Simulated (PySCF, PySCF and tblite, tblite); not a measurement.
# C₅H₉NO: a path driven as rotation about a bond, and NMR exchange, part 2 of 2

PySCF and tblite. Atoms count from 0. The steps go on from the part before.

## 11. Shieldings, start: PBE0/6-31G*

The job: settings as JSON, then the geometry in Å.

```
{"job": {"kind": "nmr", "xc": "PBE0", "basis": "6-31G*", "pop": false}, "charge": 0, "multiplicity": 1}
C     -1.078523     0.681971    -1.193633
N     -0.799754    -0.037928     0.024043
C     -1.891896    -0.783584     0.592214
C      0.451757    -0.173382     0.481258
C      1.596616     0.337213    -0.039795
C      2.840014     0.103715     0.637268
O      2.988167    -0.518130     1.672320
H     -0.830974     0.086223    -2.078227
H     -2.136789     0.935369    -1.227647
H     -0.498671     1.603705    -1.221162
H     -2.723091    -0.114264     0.829108
H     -1.570451    -1.277285     1.506177
H     -2.250685    -1.544368    -0.108709
H      0.555952    -0.748502     1.393240
H      1.621494     0.909021    -0.952587
H      3.719235     0.549170     0.127728
```

The log of the run:

```text
coarse grid: 13160 points
cycle   1  E = -325.4135032255  dE =  1.067e+00  |g| = 8.169e-01  |ddm| = 3.731e+00
cycle   2  E = -324.8478913872  dE =  5.656e-01  |g| = 1.780e+00  |ddm| = 3.554e+00
cycle   3  E = -325.5628982188  dE = -7.150e-01  |g| = 1.612e-01  |ddm| = 2.821e+00
cycle   4  E = -325.5683083801  dE = -5.410e-03  |g| = 8.648e-02  |ddm| = 2.810e-01
cycle   5  E = -325.5700071064  dE = -1.699e-03  |g| = 2.825e-02  |ddm| = 1.040e-01
cycle   6  E = -325.5701778642  dE = -1.708e-04  |g| = 9.189e-03  |ddm| = 3.195e-02
cycle   7  E = -325.5701952051  dE = -1.734e-05  |g| = 3.311e-03  |ddm| = 1.102e-02
cycle   8  E = -325.5701979009  dE = -2.696e-06  |g| = 8.997e-04  |ddm| = 4.254e-03
final grid: 126592 points
cycle   9  E = -325.5074665417  dE = -1.433e-05  |g| = 1.153e-02  |ddm| = 2.291e-02
cycle  10  E = -325.5074043217  dE =  6.222e-05  |g| = 2.078e-02  |ddm| = 3.091e-02
cycle  11  E = -325.5074960716  dE = -9.175e-05  |g| = 2.795e-03  |ddm| = 2.252e-02
cycle  12  E = -325.5074977959  dE = -1.724e-06  |g| = 1.738e-04  |ddm| = 2.877e-03
cycle  13  E = -325.5074977998  dE = -3.938e-09  |g| = 1.406e-04  |ddm| = 3.243e-04
cycle  14  E = -325.5074978043  dE = -4.419e-09  |g| = 3.385e-05  |ddm| = 1.418e-04
cycle  15  E = -325.5074978045  dE = -2.203e-10  |g| = 1.285e-05  |ddm| = 4.167e-05
converged SCF energy = -325.5074978045

GIAO shielding tensors (ppm)
atom      isotropic    diamagn.    paramagn.     s11        s22        s33       span
  0 C      160.949     248.900     -87.950    141.928    146.598    194.321     52.393
  1 N      187.031     322.019    -134.988    126.650    211.114    223.329     96.679
  2 C      152.472     247.296     -94.824    120.734    141.602    195.079     74.344
  3 C       55.790     257.542    -201.752    -28.045     53.658    141.756    169.801
  4 C      104.266     259.644    -155.378     34.659    116.491    161.648    126.989
  5 C       23.081     244.033    -220.952    -60.686     14.714    115.215    175.901
  6 O     -168.149     400.758    -568.907   -639.183   -266.915    401.652   1040.835
  7 H       29.686      30.586      -0.900     26.144     27.160     35.755      9.610
  8 H       29.894      30.798      -0.904     25.379     29.169     35.134      9.755
  9 H       29.429      31.218      -1.788     25.358     28.260     34.670      9.312
 10 H       29.371      29.932      -0.561     25.439     27.491     35.184      9.745
 11 H       29.414      30.103      -0.689     25.237     28.370     34.635      9.398
 12 H       29.199      29.700      -0.501     25.337     27.036     35.225      9.888
 13 H       24.918      32.799      -7.880     21.511     24.194     29.050      7.538
 14 H       27.776      33.725      -5.949     24.364     26.345     32.619      8.255
 15 H       23.044      24.923      -1.879     20.931     22.423     25.778      4.848
```

It took 11 s on 1 thread of Intel Xeon at 2.80GHz, shared host; peak memory 0.59 GiB.

Key values: HOMO -5.82 eV, LUMO -0.35 eV; dipole 5.71 D.

## 12. Single-point energy, saddle of leg 1: PBE0/6-31G*

The job: settings as JSON, then the geometry in Å.

```
{"job": {"kind": "sp", "xc": "PBE0", "basis": "6-31G*", "pop": false}, "charge": 0, "multiplicity": 1}
C     -1.199709     0.308690    -1.487830
N     -0.810532     0.359180    -0.088464
C     -1.745416    -0.371647     0.750654
C      0.495496    -0.157490     0.072918
C      1.508187     0.572498     0.541745
C      2.846891     0.006548     0.696102
O      3.163968    -1.126099     0.429773
H     -1.235043    -0.717489    -1.884064
H     -2.185806     0.759151    -1.590019
H     -0.486865     0.886672    -2.073752
H     -2.731023     0.079318     0.646005
H     -1.428669    -0.287087     1.788938
H     -1.812603    -1.437849     0.486087
H      0.669755    -1.201646    -0.202046
H      1.359300     1.604567     0.819133
H      3.592068     0.722682     1.094819
```

The log of the run:

```text
coarse grid: 13160 points
cycle   1  E = -325.4126715290  dE =  9.601e-01  |g| = 7.787e-01  |ddm| = 3.707e+00
cycle   2  E = -325.0086358379  dE =  4.040e-01  |g| = 1.596e+00  |ddm| = 2.560e+00
cycle   3  E = -325.5396893063  dE = -5.311e-01  |g| = 1.487e-01  |ddm| = 1.957e+00
cycle   4  E = -325.5446190476  dE = -4.930e-03  |g| = 6.264e-02  |ddm| = 2.327e-01
cycle   5  E = -325.5455187530  dE = -8.997e-04  |g| = 1.675e-02  |ddm| = 7.108e-02
cycle   6  E = -325.5455750803  dE = -5.633e-05  |g| = 5.711e-03  |ddm| = 1.596e-02
cycle   7  E = -325.5455817999  dE = -6.720e-06  |g| = 2.325e-03  |ddm| = 6.372e-03
final grid: 126592 points
cycle   8  E = -325.4831756276  dE = -6.219e-06  |g| = 1.318e-02  |ddm| = 2.494e-02
cycle   9  E = -325.4830878803  dE =  8.775e-05  |g| = 2.415e-02  |ddm| = 3.542e-02
cycle  10  E = -325.4832155409  dE = -1.277e-04  |g| = 2.741e-03  |ddm| = 2.377e-02
cycle  11  E = -325.4832171775  dE = -1.637e-06  |g| = 3.899e-04  |ddm| = 2.605e-03
cycle  12  E = -325.4832172102  dE = -3.277e-08  |g| = 1.536e-04  |ddm| = 4.954e-04
cycle  13  E = -325.4832172156  dE = -5.423e-09  |g| = 3.860e-05  |ddm| = 1.500e-04
cycle  14  E = -325.4832172160  dE = -3.361e-10  |g| = 1.048e-05  |ddm| = 4.615e-05
converged SCF energy = -325.4832172160
```

It took 5.7 s on 1 thread of Intel Xeon at 2.80GHz, shared host; peak memory 0.56 GiB.

Key values: HOMO -6.52 eV, LUMO -1.47 eV; dipole 2.76 D.

Single-point energy: PBE0/6-31G*:

The job: settings as JSON, then the geometry in Å.

```
{"job": {"kind": "sp", "xc": "PBE0", "basis": "6-31G*", "pop": false}, "charge": 0, "multiplicity": 1}
C     -1.388890     0.790132     1.194744
N     -0.780489     0.406165    -0.066836
C     -0.841420     1.472526    -1.050874
C      0.536386    -0.095899     0.101647
C      1.593360     0.578017     0.564123
C      2.902792    -0.059556     0.689617
O      3.155591    -1.202747     0.403839
H     -0.926536     1.677189     1.651615
H     -2.442723     1.001034     1.015452
H     -1.312413    -0.043021     1.891304
H     -1.889519     1.690585    -1.253660
H     -0.370796     1.130672    -1.971109
H     -0.347471     2.398937    -0.723543
H      0.662743    -1.136204    -0.183673
H      1.524867     1.614608     0.862423
H      3.690368     0.612076     1.085744
```

The log of the run:

```text
coarse grid: 13160 points
cycle   1  E = -325.4055518469  dE =  9.589e-01  |g| = 7.808e-01  |ddm| = 3.708e+00
cycle   2  E = -324.9856784332  dE =  4.199e-01  |g| = 1.618e+00  |ddm| = 2.671e+00
cycle   3  E = -325.5339053925  dE = -5.482e-01  |g| = 1.441e-01  |ddm| = 2.054e+00
cycle   4  E = -325.5384594877  dE = -4.554e-03  |g| = 6.246e-02  |ddm| = 2.149e-01
cycle   5  E = -325.5393578280  dE = -8.983e-04  |g| = 1.504e-02  |ddm| = 6.665e-02
cycle   6  E = -325.5394014966  dE = -4.367e-05  |g| = 6.281e-03  |ddm| = 1.645e-02
cycle   7  E = -325.5394102405  dE = -8.744e-06  |g| = 2.334e-03  |ddm| = 7.034e-03
final grid: 126592 points
cycle   8  E = -325.4776549768  dE = -9.073e-06  |g| = 1.328e-02  |ddm| = 2.648e-02
cycle   9  E = -325.4775685902  dE =  8.639e-05  |g| = 2.414e-02  |ddm| = 3.562e-02
cycle  10  E = -325.4776952191  dE = -1.266e-04  |g| = 2.871e-03  |ddm| = 2.399e-02
cycle  11  E = -325.4776970183  dE = -1.799e-06  |g| = 3.794e-04  |ddm| = 2.815e-03
cycle  12  E = -325.4776970476  dE = -2.934e-08  |g| = 1.687e-04  |ddm| = 5.190e-04
cycle  13  E = -325.4776970542  dE = -6.533e-09  |g| = 4.076e-05  |ddm| = 1.704e-04
cycle  14  E = -325.4776970545  dE = -3.796e-10  |g| = 1.153e-05  |ddm| = 5.048e-05
converged SCF energy = -325.4776970545
```

Wall time 5.7 s (1 thread of Intel Xeon at 2.80GHz, shared host); peak memory 0.56 GiB.

In short: HOMO -6.36 eV, LUMO -1.56 eV; dipole 3.37 D.

## 13. Second level: PBE0/6-31G* + D3(BJ)

The job: settings as JSON, then the geometry in Å.

```
{"job": {"smiles": "CN(C)C=CC=O", "charge": 0, "mult": 1, "motion": "rotation", "what": "enamine", "atoms": [3, 1], "drives": [{"terms": [["t", [4, 3, 1, 0], 0.25], ["t", [4, 3, 1, 2], 0.25], ["t", [13, 3, 1, 0], 0.25], ["t", [13, 3, 1, 2], 0.25]], "by": 180, "n": 12}], "flip": [3, 1], "study": "path", "level": {"kind": "nmr", "xc": "PBE0", "basis": "6-31G*", "wide": true}, "fields": [90, 100, 900], "first": 5, "seed": 783, "kind": "pathvar"}, "charge": 0, "multiplicity": 1}
C     -1.078523     0.681971    -1.193633
N     -0.799754    -0.037928     0.024043
C     -1.891896    -0.783584     0.592214
C      0.451757    -0.173382     0.481258
C      1.596616     0.337213    -0.039795
C      2.840014     0.103715     0.637268
O      2.988167    -0.518130     1.672320
H     -0.830974     0.086223    -2.078227
H     -2.136789     0.935369    -1.227647
H     -0.498671     1.603705    -1.221162
H     -2.723091    -0.114264     0.829108
H     -1.570451    -1.277285     1.506177
H     -2.250685    -1.544368    -0.108709
H      0.555952    -0.748502     1.393240
H      1.621494     0.909021    -0.952587
H      3.719235     0.549170     0.127728
```

The log of the run:

```text
stationary points (kcal/mol above the start)
  n  kind          group   xTB      DFT    lowest mode
  0  minimum      C1       0.00     0.00      64.6
  1  saddle       Cs      15.92    15.26    -192.4
  2  saddle       Cs      17.78    18.50    -284.0
  3  minimum      C1      -0.00     0.00      62.7

GFN2-xTB energies: T/K, barrier G, reaction G (kcal/mol), k forward, k back (1/s)
 150.00    15.29    -0.01   1.66e-10   1.62e-10
 200.00    15.40    -0.01   6.32e-05    6.2e-05
 250.00    15.51    -0.01      0.147      0.144
 298.15    15.63    -0.01       22.6       22.2
 350.00    15.76    -0.01   1.11e+03    1.1e+03
 400.00    15.90    -0.01   1.87e+04   1.85e+04
 500.00    16.18    -0.01   1.01e+06      1e+06

PBE0/pcSseg-1 + D3(BJ) energies: T/K, barrier G, reaction G (kcal/mol), k forward, k back (1/s)
 150.00    16.03    -0.01    1.4e-11   1.36e-11
 200.00    16.13    -0.01   9.82e-06   9.64e-06
 250.00    16.25    -0.01     0.0327     0.0321
 298.15    16.37    -0.01       6.28       6.19
 350.00    16.50    -0.01        365        360
 400.00    16.64    -0.01   6.87e+03   6.79e+03
 500.00    16.92    -0.01   4.33e+05   4.28e+05

PBE0/6-31G* + D3(BJ) energies: T/K, barrier G, reaction G (kcal/mol), k forward, k back (1/s)
 150.00    14.63    -0.01   1.51e-09   1.48e-09
 200.00    14.74    -0.01    0.00033   0.000324
 250.00    14.85    -0.01      0.543      0.534
 298.15    14.97    -0.01       66.4       65.4
 350.00    15.10    -0.01   2.72e+03   2.69e+03
 400.00    15.24    -0.01   3.99e+04   3.94e+04
 500.00    15.52    -0.01   1.77e+06   1.76e+06
```

It took 85 s on 1 thread of Intel Xeon at 2.80GHz, shared host; peak memory 0.83 GiB. This counts the runs that the step sums up.

Barriers by level (kcal/mol; entropies in cal/(mol K)). Zero-point and thermal terms come from xTB in every row. ΔG‡ leaves symmetry out; the rate counts one path and all 2 saddles; effective ΔG‡, where given, is the barrier that would give that rate by Eyring's equation alone:

| level | ΔE‡ | with zero-point | ΔH‡ | ΔS‡ | ΔG‡ (298 K) | ΔE of reaction | k at 298 K (1/s) | effective ΔG‡ |
| --- | --- | --- | --- | --- | --- | --- | --- | --- |
| GFN2-xTB | 15.92 | 15.09 | 14.59 | -3.5 | 15.63 | 0.00 | 23 | 15.61 |
| PBE0/pcSseg-1 + D3(BJ) | 16.65 | 15.82 | 15.33 | -3.5 | 16.37 | 0.00 | 6.3 | 16.36 |
| PBE0/6-31G* + D3(BJ) | 15.26 | 14.43 | 13.93 | -3.5 | 14.97 | 0.00 | 66 | 14.97 |

## 14. What came out

This closing draws on all 2 parts.

```
                        quantity                               value
barrier (PBE0/pcSseg-1 + D3(BJ))  ΔE‡ 16.6, ΔG‡(298 K) 16.4 kcal/mol
              barrier (GFN2-xTB)                   ΔE‡ 15.9 kcal/mol
                   rate at 298 K                             6.3 s⁻¹
                 end of the path   the start, renumbered or mirrored
           coalescence of ¹³C C0                    393 K at 900 MHz
```

In words: The barrier is 16.6 kcal/mol at the DFT level (xTB: 15.9); with thermal terms and the count of paths the DFT value gives a rate of 6.3 s⁻¹ at 298 K. An error of 1.4 kcal/mol changes that rate tenfold. The ¹³C lines of C0 and its partners, 2141 Hz apart at 900 MHz, merge at 393 K, so by this path alone the exchange at 298 K is slow for them; other paths were not followed. PBE0/6-31G* + D3(BJ) moves the barrier from 16.6 to 15.3 kcal/mol.
